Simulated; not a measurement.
# LaP (zincblende): response to moved atoms and strain

How does LaP (zincblende) push back when it is distorted? Each run changes the relaxed cell in one way. The cell was built by placing the elements on the sites of a structure type; the runs don't test whether it is the stable form.

Method: DFT PBE, scalar-relativistic, plane waves, PAW.

2 further runs of the same task are left out: 2 that didn't finish.

## 1. Starting point

It takes space group F-43m (No. 216, cubic). Conventional cell: a = 6.628 Å, b = 6.628 Å, c = 6.628 Å, α = 90.00°, β = 90.00°, γ = 90.00°. La (site symmetry -43m) has 4 P at 2.87 Å as nearest neighbours. P (site symmetry -43m) is surrounded by 4 La at 2.87 Å.

Structure file:

```
La P
1.0
     0.00000    3.31378    3.31378
     3.31378    0.00000    3.31378
     3.31378    3.31378    0.00000
La P
1 1
Direct
  0.00000 0.00000 0.00000
  0.25000 0.25000 0.25000
```

An earlier run at PBE left this cell at 36.389 Å³/atom and -0.06 GPa (10×10×10 mesh).

The changes: atom 1 (La) moved 0.08 Å along x; atom 2 (P) moved 0.2 Å along y; strain e3 = -0.02, atoms carried along; strain e2 = -0.01, atoms carried along; all atoms moved at random (σ = 0.15 Å), cell strained at random (1 %); all atoms moved at random (σ = 0.03 Å), cell strained at random (1 %).

## 2. Atom 1 (La) moved 0.08 Å along x

Input file input.yaml:

```yaml
crystal:
  lattice:
    - [0.0, 3.3137789163, 3.3137789163]
    - [3.3137789163, 0.0, 3.3137789163]
    - [3.3137789163, 3.3137789163, 0.0]
  atoms:
    - { symbol: La, position: [-0.0120708113, 0.0120708113, 0.0120708113] }
    - { symbol: P, position: [0.25, 0.25, 0.25] }
basis:
  ecutwfc: 420
  ecutrho_ratio: 4
kpoints:
  mp_grid: { grid: [10, 10, 10] }
hamiltonian:
  xc: pbe
scf:
  occupations: { method: gaussian, width: 0.05 }
output:
  forces: true
  stress: true
  eigenvalues: true
  write_density: true
  write_potential: true
  elf: true
  volumetric_format: npy
```

On the command line:

```
$ dft run input.yaml --threads 2 --pin off --max-ram 2662MiB --backend cpu --events-out ev --progress --plain --runs-dir out
```

The log of the run:

```text
Warning: RAYON_NUM_THREADS=2 ignored (pool sized by the plan → 2); use --threads N
Engine: dft, aarch64-unknown-linux-gnu
Pseudopotentials: kind: paw
Pseudopotential: La, paw, valence charge 11, recommended cutoff 420 eV (normal), La.paw
Pseudopotential: P, paw, valence charge 5, recommended cutoff 420 eV (normal), P.paw
Functional definition: PBE
  parameter kappa = 0.804
  parameter beta = 0.06672455060314922
  exchange = pbe_x(kappa = kappa, mu = beta*pi^2/3)
  correlation = pbe_c(beta = beta)
Crystal: 2 atoms, lattice volume = 72.778 Å³
Basis set: ecut = 420 eV, 1411 PW (Γ), exchange–correlation on 64×64×64 points (8 copies of the dense FFT grid, shifted against one another)
Bands: 12, of which v1, the nominal top of the filled ones, is band 8 counted from 1 (7 counted from 0)
Symmetry: 4 space group operations
Space group: Imm2 (ITA 44), of the structure as read, at distance tolerance 4.2e-5 Å
k-points: 171 of 1000 (time reversal used)
Non-local potential: La, projectors of the file, l = 0: 3, l = 1: 2, l = 2: 2, l = 3: 3
Non-local potential: P, projectors of the file, l = 0: 2, l = 1: 2, l = 2: 2
PAW form: soft (Blöchl's): semilocal exchange-correlation on the pseudo side does not see the compensation charge
PAW one-centre angular grid: La, 590 points (default); XC on 64 Gauss nodes
PAW one-centre angular grid: P, 110 points (default); XC on 64 Gauss nodes
Initial density: superposition of atomic densities (neutral atoms: chi_scale 0, normalization atom), corrected by the library's trained network
Initial wavefunctions: pseudopotential atomic-orbital guess
Functional: x = pbe(κ = 0.804, μ = 0.2195149727645171), c = pbe(β = 0.06672455060314922)
SCF iter   1: F=—  HF=-7008.024529 eV  |F-HF|=—  |Δ(HF+E_count)|=         —  Δρ=2.17e-3  dr2=4.16e-3  ethr=1.77e-3  ⟨swp⟩=5.4  Hψ=11196  notcnv=0
preconditioner: auto → none  [insulator: Δε(μ)=1.500 eV  Ē_g=10.718 eV  σ=0.050 eV  W_gap=1.00  n_scr=14 (ndim 8)  ℏωp=16.3 eV  f_vac=0.000  D(μ)=0.00/eV (n_scr^D=0)  ε∞_Penn≈3.3]
SCF iter   2: F=—  HF=-7008.023880 eV  |F-HF|=—  |Δ(HF+E_count)|=   6.49e-4  Δρ=1.00e-3  dr2=1.09e-3  ethr=2.60e-5  ⟨swp⟩=2.9  Hψ=5947  notcnv=0
SCF iter   3: F=—  HF=-7008.023914 eV  |F-HF|=—  |Δ(HF+E_count)|=   3.45e-5  Δρ=5.24e-4  dr2=1.62e-4  ethr=6.82e-6  ⟨swp⟩=2.1  Hψ=3567  notcnv=0
SCF iter   4: F=—  HF=-7008.024208 eV  |F-HF|=—  |Δ(HF+E_count)|=   2.94e-4  Δρ=1.38e-4  dr2=1.20e-5  ethr=1.01e-6  ⟨swp⟩=2.6  Hψ=3258  notcnv=0
SCF iter   5: F=—  HF=-7008.024224 eV  |F-HF|=—  |Δ(HF+E_count)|=   1.56e-5  Δρ=2.91e-5  dr2=5.80e-7  ethr=7.48e-8  ⟨swp⟩=2.7  Hψ=3324  notcnv=0
SCF iter   6: F=-7008.024225 eV  HF=-7008.024225 eV  |F-HF|=2.08e-8  |Δ(HF+E_count)|=   1.33e-6  Δρ=6.49e-6  dr2=2.03e-8  ethr=6.25e-10  ⟨swp⟩=13.0  Hψ=16893  notcnv=0
SCF 1 converged in 6 iterations: F = -7008.024225 eV  dr2 = 2.03e-8
SCF converged after 6 iterations
Free energy (F): -7008.024225 eV
Harris-Foulkes:  -7008.024225 eV  (|F-HF|=2.08e-8)
Internal energy: -7008.024225 eV  (E = F + TS)
E sigma→0 (E₀):  -7008.024225 eV
Fermi energy:    6.405969 eV
--- Per-component energies (eV) ---
  E_band       = -88.158154
  E_kinetic    = 260.837884
  E_local      = -579.227931  (includes V_loc(G=0)·N_el)
  E_nonlocal   = 130.088072
  E_hartree    = 189.527455
  E_xc         = -200.258134
  E_vxc        = -207.391429  (∫ρ·V_xc dr)
  E_paw        = -5986.118189  (= ΣΔE_a)
  E_vpaw       = -71.519053  (= ΣTr[D̂ρ^β])
  E_aug_tail   = 0.000003  (compensation charges beyond the density's cutoff)
  E_ewald      = -822.873385
  E_smearing   = -0.000000  (= −TS)
  E_closure    = -0.000000  (closes the sum)
  Σ components = -7008.024225   (vs F -7008.024225, Δ=0.00e0)
--- Forces (eV/Å), atoms counted from 1 ---
  atom   1  La    -0.38843898     0.00000000    -0.00000000
  atom   2  P      0.38841090     0.00000000     0.00000000
  max |Σ_I F_I| component: 2.81e-5 eV/Å
--- Stress (GPa, compression-positive) ---
       -0.054736       0.000000      -0.000000
        0.000000       0.073597       1.149660
       -0.000000       1.149660       0.073597
  P = ⅓ Tr σ = 0.0308 GPa (0.308 kbar)
--- Band table (eV; the first three rows and the last of 171) ---
  k-point 0: bands = ["-26.1983", "-9.8659", "-9.8564", "-9.8501", "-2.7438", "4.3824", "4.4111", "4.4601", "7.3844", "8.4309", "8.4341", "8.4388"]
  k-point 1: bands = ["-26.1969", "-9.8828", "-9.8695", "-9.8571", "-2.6876", "4.3634", "4.4277", "4.4677", "7.5670", "8.3820", "8.3830", "8.4236"]
  k-point 2: bands = ["-26.1933", "-9.9591", "-9.8789", "-9.8661", "-2.5466", "4.2653", "4.5429", "4.5491", "7.8885", "8.2701", "8.2848", "8.4050"]
  k-point 170: bands = ["-26.1791", "-10.1386", "-9.9898", "-9.9412", "-1.9881", "4.5182", "4.6695", "5.5698", "7.2127", "8.1486", "8.3294", "8.4292"]
```

Run time: 9.6 s. Hardware: 2 threads of Arm Neoverse V2, shared host; peak memory 0.48 GiB.

This gives: volume 36.389 Å³/atom, pressure 0.03 GPa, gap on the mesh 1.50 eV.

Forces on the atoms, as numbers:

```
atom  x (eV/Å)  y (eV/Å)  z (eV/Å)
 La1    -0.388     0.000     0.000
  P2     0.388     0.000     0.000
```

The maps below are laid out on this run's own conventional cell (a, b, c = 4.686, 4.686, 6.628 Å).

Density in a lattice plane of the grid's cell (edges 4.69 and 6.63 Å, at 0.000 of the third edge), which holds La and P.

Ten even steps from ' ' (0.01 e/Å³) to '@' (1.70 e/Å³):
```
@@@@@@++..              ..++@@@@
%%##++::                  ::++##
--::..                      ..::
                                
                                
                                
                                
                                
                                
                                
              ......            
          ....::::::....        
        ....----------....      
        ..::--::..::--::..      
      ....--==..  ..==--....    
..........--==::..::==--........
++++--::..::--======--::..::--++
@@@@##==::..::::::::::..::==##@@
%%%%@@++::..............::++@@%%
##%%@@**::              ::**@@%%
```
Columns run along the first of these edges and rows up along the second, over one cell in 16 and 20 even steps from the bottom left corner. Atoms in the plane (fractional): La at (0.00, 0.01), P at (0.50, 0.25).

ELF in the same plane.

Ten even steps from ' ' (0.01) to '@' (0.88):
```
==##@@@@**..  ::--::  ..**@@@@##
@@@@@@%%--              --%%@@@@
####**--..              ..--**##
......                      ....
                                
                                
                                
                ..              
          ..::------::..        
      ..::==****##****==::..    
    ..--++##%%%%@@%%%%##++--..  
    ::++##%%@@@@@@@@@@%%##++::  
  ..--##%%@@@@%%%%%%@@@@%%##--..
    --##@@@@%%::  ::%%@@@@##--  
    ..++@@@@**      **@@@@++..  
==--::--##@@%%--  --%%@@##--::--
@@%%**--==%%@@%%%%@@@@%%==--**%%
##%%%%**--++%%@@@@@@%%++--**%%%%
..--%%%%==::++%%@@%%++::==%%%%--
  ::%%@@**..::++##++::..**@@%%::
```
Columns run along the first of these edges and rows up along the second, over one cell in 16 and 20 even steps from the bottom left corner. Atoms in the plane (fractional): La at (0.00, 0.01), P at (0.50, 0.25).

Both are smooth fields of the valence electrons: close to the nuclei they are not physical.

Outside the cores ELF peaks at 0.85 in the shell around P, 0.9 Å from P.

## 3. Atom 2 (P) moved 0.2 Å along y

Input file input.yaml:

```yaml
crystal:
  lattice:
    - [0.0, 3.3137789163, 3.3137789163]
    - [3.3137789163, 0.0, 3.3137789163]
    - [3.3137789163, 3.3137789163, 0.0]
  atoms:
    - { symbol: La, position: [0.0, 0.0, 0.0] }
    - { symbol: P, position: [0.2801770283, 0.2198229717, 0.2801770283] }
basis:
  ecutwfc: 420
  ecutrho_ratio: 4
kpoints:
  mp_grid: { grid: [10, 10, 10] }
hamiltonian:
  xc: pbe
scf:
  occupations: { method: gaussian, width: 0.05 }
output:
  forces: true
  stress: true
  eigenvalues: true
```

On the command line:

```
$ dft run input.yaml --threads 2 --pin off --max-ram 2662MiB --backend cpu --events-out ev --progress --plain --runs-dir out
```

The log of the run:

```text
Warning: RAYON_NUM_THREADS=2 ignored (pool sized by the plan → 2); use --threads N
[... 9 set-up lines as earlier in the session ...]
Crystal: 2 atoms, lattice volume = 72.778 Å³
Basis set: ecut = 420 eV, 1411 PW (Γ), exchange–correlation on 64×64×64 points (8 copies of the dense FFT grid, shifted against one another)
Bands: 12, of which v1, the nominal top of the filled ones, is band 8 counted from 1 (7 counted from 0)
[... 2 set-up lines as earlier in the session ...]
k-points: 171 of 1000 (time reversal used)
[... 8 set-up lines as earlier in the session ...]
SCF iter   1: F=—  HF=-7007.942983 eV  |F-HF|=—  |Δ(HF+E_count)|=         —  Δρ=2.22e-3  dr2=4.20e-3  ethr=1.77e-3  ⟨swp⟩=5.5  Hψ=11232  notcnv=0
preconditioner: auto → none  [insulator: Δε(μ)=1.389 eV  Ē_g=10.726 eV  σ=0.050 eV  W_gap=1.00  n_scr=14 (ndim 8)  ℏωp=16.3 eV  f_vac=0.000  D(μ)=0.00/eV (n_scr^D=0)  ε∞_Penn≈3.3]
SCF iter   2: F=—  HF=-7007.942326 eV  |F-HF|=—  |Δ(HF+E_count)|=   6.57e-4  Δρ=1.01e-3  dr2=1.05e-3  ethr=2.63e-5  ⟨swp⟩=2.8  Hψ=5914  notcnv=0
SCF iter   3: F=—  HF=-7007.942405 eV  |F-HF|=—  |Δ(HF+E_count)|=   7.92e-5  Δρ=5.35e-4  dr2=1.68e-4  ethr=6.58e-6  ⟨swp⟩=2.1  Hψ=3577  notcnv=0
SCF iter   4: F=—  HF=-7007.942690 eV  |F-HF|=—  |Δ(HF+E_count)|=   2.85e-4  Δρ=1.65e-4  dr2=1.68e-5  ethr=1.05e-6  ⟨swp⟩=2.5  Hψ=3099  notcnv=0
SCF iter   5: F=—  HF=-7007.942735 eV  |F-HF|=—  |Δ(HF+E_count)|=   4.51e-5  Δρ=3.22e-5  dr2=7.66e-7  ethr=1.05e-7  ⟨swp⟩=2.8  Hψ=3388  notcnv=0
SCF iter   6: F=-7007.942737 eV  HF=-7007.942737 eV  |F-HF|=2.24e-8  |Δ(HF+E_count)|=   1.67e-6  Δρ=7.76e-6  dr2=4.55e-8  ethr=6.25e-10  ⟨swp⟩=8.7  Hψ=12018  notcnv=0
SCF 1 converged in 6 iterations: F = -7007.942737 eV  dr2 = 4.55e-8
SCF converged after 6 iterations
Free energy (F): -7007.942737 eV
Harris-Foulkes:  -7007.942737 eV  (|F-HF|=2.24e-8)
Internal energy: -7007.942737 eV  (E = F + TS)
E sigma→0 (E₀):  -7007.942737 eV
Fermi energy:    6.391744 eV
--- Per-component energies (eV) ---
  E_band       = -88.076066
  E_kinetic    = 261.149919
  E_local      = -580.975024  (includes V_loc(G=0)·N_el)
  E_nonlocal   = 130.207679
  E_hartree    = 190.294428
  E_xc         = -200.327179
  E_vxc        = -207.482573  (∫ρ·V_xc dr)
  E_paw        = -5986.175399  (= ΣΔE_a)
  E_vpaw       = -71.563994  (= ΣTr[D̂ρ^β])
  E_aug_tail   = 0.000003  (compensation charges beyond the density's cutoff)
  E_ewald      = -822.117165
  E_smearing   = -0.000000  (= −TS)
  E_closure    = -0.000000  (closes the sum)
  Σ components = -7007.942737   (vs F -7007.942737, Δ=0.00e0)
--- Forces (eV/Å), atoms counted from 1 ---
  atom   1  La    -0.00000000     0.96868890     0.00000000
  atom   2  P      0.00000000    -0.96862503    -0.00000000
  max |Σ_I F_I| component: 6.39e-5 eV/Å
--- Stress (GPa, compression-positive) ---
        0.771120      -0.000000      -2.946757
        0.000000      -0.041299       0.000000
       -2.946757       0.000000       0.771120
  P = ⅓ Tr σ = 0.5003 GPa (5.003 kbar)
--- Band table (eV; the first three rows and the last of 171) ---
  k-point 0: bands = ["-26.1814", "-9.8773", "-9.8453", "-9.8341", "-2.7477", "4.3603", "4.3908", "4.5458", "7.3749", "8.4457", "8.4530", "8.4682"]
  k-point 1: bands = ["-26.1799", "-9.9079", "-9.8533", "-9.8374", "-2.6765", "4.2897", "4.4571", "4.5815", "7.5402", "8.3784", "8.4004", "8.4579"]
  k-point 2: bands = ["-26.1760", "-9.9935", "-9.8661", "-9.8462", "-2.4955", "4.1987", "4.6289", "4.6671", "7.8310", "8.2684", "8.2745", "8.4344"]
  k-point 170: bands = ["-26.1619", "-10.1594", "-9.9688", "-9.9244", "-2.0234", "3.7670", "5.5887", "5.6998", "7.1991", "8.2494", "8.3790", "8.4437"]
```

Run time: 6.7 s. Hardware: 2 threads of Arm Neoverse V2, shared host; peak memory 0.48 GiB.

Result: volume 36.389 Å³/atom, pressure 0.50 GPa, gap on the mesh 1.39 eV.

Forces on the atoms, as numbers:

```
atom  x (eV/Å)  y (eV/Å)  z (eV/Å)
 La1     0.000     0.969     0.000
  P2     0.000    -0.969     0.000
```

## 4. Strain e3 = -0.02, atoms carried along

Input file input.yaml:

```yaml
crystal:
  lattice:
    - [0.0, 3.3137789163, 3.247503338]
    - [3.3137789163, 0.0, 3.247503338]
    - [3.3137789163, 3.3137789163, 0.0]
  atoms:
    - { symbol: La, position: [0.0, 0.0, 0.0] }
    - { symbol: P, position: [0.25, 0.25, 0.25] }
basis:
  ecutwfc: 420
  ecutrho_ratio: 4
kpoints:
  mp_grid: { grid: [10, 10, 10] }
hamiltonian:
  xc: pbe
scf:
  occupations: { method: gaussian, width: 0.05 }
output:
  forces: true
  stress: true
  eigenvalues: true
```

On the command line:

```
$ dft run input.yaml --threads 2 --pin off --max-ram 2662MiB --backend cpu --events-out ev --progress --plain --runs-dir out
```

The log of the run:

```text
Warning: RAYON_NUM_THREADS=2 ignored (pool sized by the plan → 2); use --threads N
[... 9 set-up lines as earlier in the session ...]
Crystal: 2 atoms, lattice volume = 71.323 Å³
Basis set: ecut = 420 eV, 1395 PW (Γ), exchange–correlation on 64×64×64 points (8 copies of the dense FFT grid, shifted against one another)
Bands: 12, of which v1, the nominal top of the filled ones, is band 8 counted from 1 (7 counted from 0)
Symmetry: 8 space group operations
Space group: I-4m2 (ITA 119), of the structure as read, at distance tolerance 4.1e-5 Å
k-points: 102 of 1000 (time reversal used)
[... 8 set-up lines as earlier in the session ...]
SCF iter   1: F=—  HF=-7008.036190 eV  |F-HF|=—  |Δ(HF+E_count)|=         —  Δρ=2.13e-3  dr2=3.70e-3  ethr=1.77e-3  ⟨swp⟩=5.4  Hψ=6694  notcnv=0
preconditioner: auto → none  [insulator: Δε(μ)=1.451 eV  Ē_g=10.749 eV  σ=0.050 eV  W_gap=1.00  n_scr=14 (ndim 8)  ℏωp=16.5 eV  f_vac=0.000  D(μ)=0.00/eV (n_scr^D=0)  ε∞_Penn≈3.3]
SCF iter   2: F=—  HF=-7008.035518 eV  |F-HF|=—  |Δ(HF+E_count)|=   6.71e-4  Δρ=9.44e-4  dr2=9.10e-4  ethr=2.31e-5  ⟨swp⟩=2.9  Hψ=3615  notcnv=0
SCF iter   3: F=—  HF=-7008.035589 eV  |F-HF|=—  |Δ(HF+E_count)|=   7.09e-5  Δρ=4.99e-4  dr2=1.42e-4  ethr=5.69e-6  ⟨swp⟩=2.1  Hψ=2108  notcnv=0
SCF iter   4: F=—  HF=-7008.035855 eV  |F-HF|=—  |Δ(HF+E_count)|=   2.66e-4  Δρ=1.44e-4  dr2=1.24e-5  ethr=8.87e-7  ⟨swp⟩=2.7  Hψ=1921  notcnv=0
SCF iter   5: F=—  HF=-7008.035886 eV  |F-HF|=—  |Δ(HF+E_count)|=   3.12e-5  Δρ=3.02e-5  dr2=6.14e-7  ethr=7.76e-8  ⟨swp⟩=2.8  Hψ=2001  notcnv=0
SCF iter   6: F=-7008.035887 eV  HF=-7008.035887 eV  |F-HF|=1.87e-8  |Δ(HF+E_count)|=   1.43e-6  Δρ=5.31e-6  dr2=1.15e-8  ethr=6.25e-10  ⟨swp⟩=8.6  Hψ=6734  notcnv=0
SCF 1 converged in 6 iterations: F = -7008.035887 eV  dr2 = 1.15e-8
SCF converged after 6 iterations
Free energy (F): -7008.035887 eV
Harris-Foulkes:  -7008.035887 eV  (|F-HF|=1.87e-8)
Internal energy: -7008.035887 eV  (E = F + TS)
E sigma→0 (E₀):  -7008.035887 eV
Fermi energy:    6.597372 eV
--- Per-component energies (eV) ---
  E_band       = -84.922156
  E_kinetic    = 261.510566
  E_local      = -571.518696  (includes V_loc(G=0)·N_el)
  E_nonlocal   = 130.156728
  E_hartree    = 187.101584
  E_xc         = -200.535505
  E_vxc        = -207.761461  (∫ρ·V_xc dr)
  E_paw        = -5986.131031  (= ΣΔE_a)
  E_vpaw       = -71.512075  (= ΣTr[D̂ρ^β])
  E_aug_tail   = 0.000003  (compensation charges beyond the density's cutoff)
  E_ewald      = -828.619537
  E_smearing   = -0.000000  (= −TS)
  E_closure    = -0.000000  (closes the sum)
  Σ components = -7008.035887   (vs F -7008.035887, Δ=0.00e0)
--- Forces (eV/Å), atoms counted from 1 ---
  atom   1  La    -0.00000000    -0.00000000     0.00000000
  atom   2  P      0.00000000     0.00000000     0.00000000
  max |Σ_I F_I| component: 4.51e-17 eV/Å
--- Stress (GPa, compression-positive) ---
        0.886101       0.000000       0.000000
        0.000000       0.886101       0.000000
        0.000000       0.000000       0.910876
  P = ⅓ Tr σ = 0.8944 GPa (8.944 kbar)
--- Band table (eV; the first three rows and the last of 102) ---
  k-point 0: bands = ["-25.9516", "-9.6164", "-9.6159", "-9.6159", "-2.5925", "4.5563", "4.5563", "4.5806", "7.5964", "8.6757", "8.6757", "8.6938"]
  k-point 1: bands = ["-25.9501", "-9.6502", "-9.6200", "-9.6198", "-2.5292", "4.4915", "4.6000", "4.6198", "7.7776", "8.5852", "8.6322", "8.6746"]
  k-point 2: bands = ["-25.9460", "-9.7370", "-9.6309", "-9.6290", "-2.3704", "4.3997", "4.7090", "4.7360", "8.0997", "8.4569", "8.5181", "8.6516"]
  k-point 101: bands = ["-25.9289", "-9.9611", "-9.7206", "-9.7206", "-1.8178", "3.8960", "5.8149", "5.8149", "7.5000", "8.4345", "8.5909", "8.7006"]
```

Run time: 3.7 s. Hardware: 2 threads of Arm Neoverse V2, shared host; peak memory 0.42 GiB.

Result: volume 35.661 Å³/atom, pressure 0.89 GPa, mesh gap 1.46 eV.

(Part 1 of 2 ends here.)
